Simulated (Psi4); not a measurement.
# B3LYP/6-311+G(d,p) run of AlHOF2 (SMILES [OH][Al]([F])[F])

What is the vertical singlet–triplet gap of AlHOF2 at B3LYP/6-311+G**? 

The calculation is run with Psi4 1.11.

1 further run of the same task is left out (set aside as unsound or not needed).

## (1) Starting point

The species is AlHOF2 (5 atoms), meant as a singlet with charge 0. As SMILES, `[OH][Al]([F])[F]`. The shape is that of a PBE0-D4/def2-TZVP optimisation.

Bond lengths: O1–Al2 1.674 Å, Al2–F3 1.633 Å, Al2–F4 1.638 Å, O1–H5 0.955 Å. Angles: O1–Al2–F3 119.1°, O1–Al2–F4 122.4°, F3–Al2–F4 118.6°, Al2–O1–H5 123.7°.

## (2) Energy and forces at B3LYP/6-311+G(d,p)

Contents of calc.py:

```python
import psi4

psi4.set_memory(1600000000)
psi4.set_num_threads(1)
psi4.set_output_file('output.dat', False)

mol = psi4.geometry("""
0 1
O      0.00850377     2.31869395     0.00453534
Al     0.35092214    -0.82240881     0.17404378
F      2.81077864    -1.98534627     1.63007776
F     -1.69678509    -2.78129891    -1.07090779
H     -1.37931110     3.13146516    -0.81598374
units au
symmetry c1
no_reorient
no_com
""")

options = {'basis': '6-311+G**', 'puream': True, 'e_convergence': 1e-09, 'd_convergence': 1e-08, 'scf_type': 'pk', 'dft_radial_points': 99, 'dft_spherical_points': 590}
psi4.set_options(options)

E, wfn = psi4.gradient("b3lyp", return_wfn=True)
psi4.oeprop(wfn, "DIPOLE", "LOWDIN_CHARGES", "QUADRUPOLE", title="B3LYP")
print('gradient / Eh bohr^-1')
print(E.np.round(6))
print(f'energy = {wfn.energy():.10f} Eh')
```

On the command line:

```bash
python calc.py
```

output.dat, cut to the lines that bear on the results:

```text
[...]
  Running in c1 symmetry.
[...]
  Nuclear repulsion =  160.477498817921798
[...]
  Multiplicity = 1
[...]
  Nalpha       = 20
  Nbeta        = 20
[...]
    Number of basis functions: 102
[...]
   @RKS iter   1:  -517.87150090056866   -5.23694e-01   1.08308e-02 DIIS/ADIIS
[...]
   @RKS iter  11:  -518.26378135429002   -1.59162e-12   2.55015e-09 DIIS
[...]
    Orbital Energies [Eh]
    ---------------------
    Doubly Occupied:
       1A    -56.074722     2A    -24.666001     3A    -24.662831
       4A    -19.142158     5A     -4.186620     6A     -2.743201
       7A     -2.739243     8A     -2.737710     9A     -1.177615
      10A     -1.168787    11A     -1.012548    12A     -0.545709
      13A     -0.491356    14A     -0.465347    15A     -0.443178
      16A     -0.441028    17A     -0.428246    18A     -0.420597
      19A     -0.374479    20A     -0.361178
[...]
  @RKS Final Energy:  -518.26378135429002
   => Energetics <=
    Nuclear Repulsion Energy =            160.4774988179217985
    One-Electron Energy =               -1040.7253384653604371
    Two-Electron Energy =                 401.3729816315167795
    DFT Exchange-Correlation Energy =     -39.3889233383681230
    Empirical Dispersion Energy =           0.0000000000000000
    VV10 Nonlocal Energy =                  0.0000000000000000
    Total Energy =                       -518.2637813542900176
[...]
  -Total Gradient:
     Atom            X                  Y                   Z
    ------   -----------------  -----------------  -----------------
       1        0.001016394448    -0.008803035813     0.000511082115
       2        0.000032196924    -0.006306596838    -0.000047192037
       3       -0.014400194647     0.007011536407    -0.008524746899
       4        0.011848879317     0.011335582645     0.007202390370
       5        0.001486284367    -0.003200273855     0.000849184326
[...]
 Multipole Moments:
 ------------------------------------------------------------------------------------
     Multipole            Electronic (a.u.)      Nuclear  (a.u.)        Total (a.u.)
 ------------------------------------------------------------------------------------
 L = 1.  Multiply by 2.5417464519 to convert [e a0] to [Debye]
 Dipole X            :        -13.8347916           13.2766488           -0.5581427
 Dipole Y            :         32.4393047          -31.9101044            0.5292003
 Dipole Z            :         -6.8429351            6.5153979           -0.3275373
 Magnitude           :                                                    0.8359766
 L = 2.  Multiply by 1.3450342976 to convert [e a0^2] to [Debye ang]
 Quadrupole XX       :       -122.4389021          100.5199860          -21.9189161
 Quadrupole XY       :         13.6469688          -15.6632638           -2.0162950
[...]
```

Standard output:

```text
gradient / Eh bohr^-1
[[ 1.0160e-03 -8.8030e-03  5.1100e-04]
 [ 3.2000e-05 -6.3070e-03 -4.7000e-05]
 [-1.4400e-02  7.0120e-03 -8.5250e-03]
 [ 1.1849e-02  1.1336e-02  7.2020e-03]
 [ 1.4860e-03 -3.2000e-03  8.4900e-04]]
energy = -518.2637813543 Eh
```

Wall time 11 s (1 thread of AMD EPYC 9R45 (Zen 5), shared host); peak memory 0.72 GiB.

## (3) The triplet at the same level

Contents of calc.py:

```python
import psi4

psi4.set_memory(1600000000)
psi4.set_num_threads(1)
psi4.set_output_file('output.dat', False)

molecule = psi4.geometry("""
0 3
O
Al 1 1.674452
F 2 1.633037 1 119.05311
F 2 1.637909 3 118.59549 1 179.99488
H 1 0.955437 2 123.6688 3 179.97412
symmetry c1
""")

psi4.set_options({
    'basis': '6-311+G**',
    'reference': 'uks',
    'puream': True,
    'e_convergence': 1e-09,
    'd_convergence': 1e-08,
    'scf_type': 'pk',
    'dft_radial_points': 99,
    'dft_spherical_points': 590,
    'maxiter': 200,
})

e, wfn = psi4.gradient("b3lyp", molecule=molecule, return_wfn=True)
print('gradient / Eh bohr^-1')
print(e.np.round(6))
print(f'energy = {wfn.energy():.10f} Eh')
```

On the command line:

```bash
python calc.py
```

output.dat, cut to the lines that bear on the results:

```text
[...]
  Running in c1 symmetry.
[...]
  Nuclear repulsion =  160.477491285469654
[...]
  Multiplicity = 3
[...]
  Nalpha       = 21
  Nbeta        = 19
[...]
    Number of basis functions: 102
[...]
   @UKS iter   1:  -517.76674554328179   -4.18932e-01   8.36708e-03 ADIIS/DIIS
[...]
   @UKS iter  19:  -518.00784490786043   -7.49196e-11   9.50476e-09 DIIS
[...]
   @S^2 Observed:                2.002232597E+00
[...]
  @UKS Final Energy:  -518.00784490786043
   => Energetics <=
    Nuclear Repulsion Energy =            160.4774912854696538
    One-Electron Energy =               -1038.9528010499975608
    Two-Electron Energy =                 399.7576719161331766
    DFT Exchange-Correlation Energy =     -39.2902070594657360
    Empirical Dispersion Energy =           0.0000000000000000
    VV10 Nonlocal Energy =                  0.0000000000000000
    Total Energy =                       -518.0078449078604308
[...]
 Multipole Moments:
 ------------------------------------------------------------------------------------
     Multipole            Electronic (a.u.)      Nuclear  (a.u.)        Total (a.u.)
 ------------------------------------------------------------------------------------
 L = 1.  Multiply by 2.5417464519 to convert [e a0] to [Debye]
 Dipole X            :         -0.0000025           -0.0002795           -0.0002820
 Dipole Y            :         -0.5952841            0.7861015            0.1908174
 Dipole Z            :          2.1019290           -3.5873247           -1.4853957
 Magnitude           :                                                    1.4976020
[...]
  -Total Gradient:
     Atom            X                  Y                   Z
    ------   -----------------  -----------------  -----------------
       1       -0.000037533690     0.047792993350     0.081083778400
       2       -0.000007052127    -0.002564169379    -0.092469514357
       3        0.000006963375     0.029976533399    -0.010954029314
       4        0.000001392471    -0.026987461886    -0.011973370563
       5        0.000036339085    -0.048202886027     0.034274488831
[...]
```

Standard output:

```text
gradient / Eh bohr^-1
[[-3.8000e-05  4.7793e-02  8.1084e-02]
 [-7.0000e-06 -2.5640e-03 -9.2470e-02]
 [ 7.0000e-06  2.9977e-02 -1.0954e-02]
 [ 1.0000e-06 -2.6987e-02 -1.1973e-02]
 [ 3.6000e-05 -4.8203e-02  3.4274e-02]]
energy = -518.0078449079 Eh
```

Wall time 24 s (1 thread of AMD EPYC 9R45 (Zen 5), shared host); peak memory 0.73 GiB.

## (4) Outcome

Level: B3LYP/6-311+G**.

| quantity | value |
| --- | --- |
| singlet: total energy | -518.26378 Eh |
| singlet: dipole moment | 2.12 D |
| singlet: HOMO energy | -9.83 eV |
| singlet: LUMO energy | -1.78 eV |
| singlet: HOMO–LUMO gap | 8.04 eV |
| singlet: largest force on an atom | 0.933 eV/Å |
| triplet: total energy | -518.00784 Eh |
| triplet: dipole moment | 3.81 D |
| triplet: HOMO energy (highest over α and β) | -4.07 eV |
| triplet: ⟨S²⟩ | 2.002 |
| triplet: largest force on an atom | 4.840 eV/Å |
| vertical energy of the triplet above the singlet | 6.964 eV |

**Reading.** At this shape the triplet lies 6.96 eV (161 kcal/mol) above the singlet. The largest force (singlet) is 0.93 eV/Å: the shape isn't a stationary point for this species at this level.
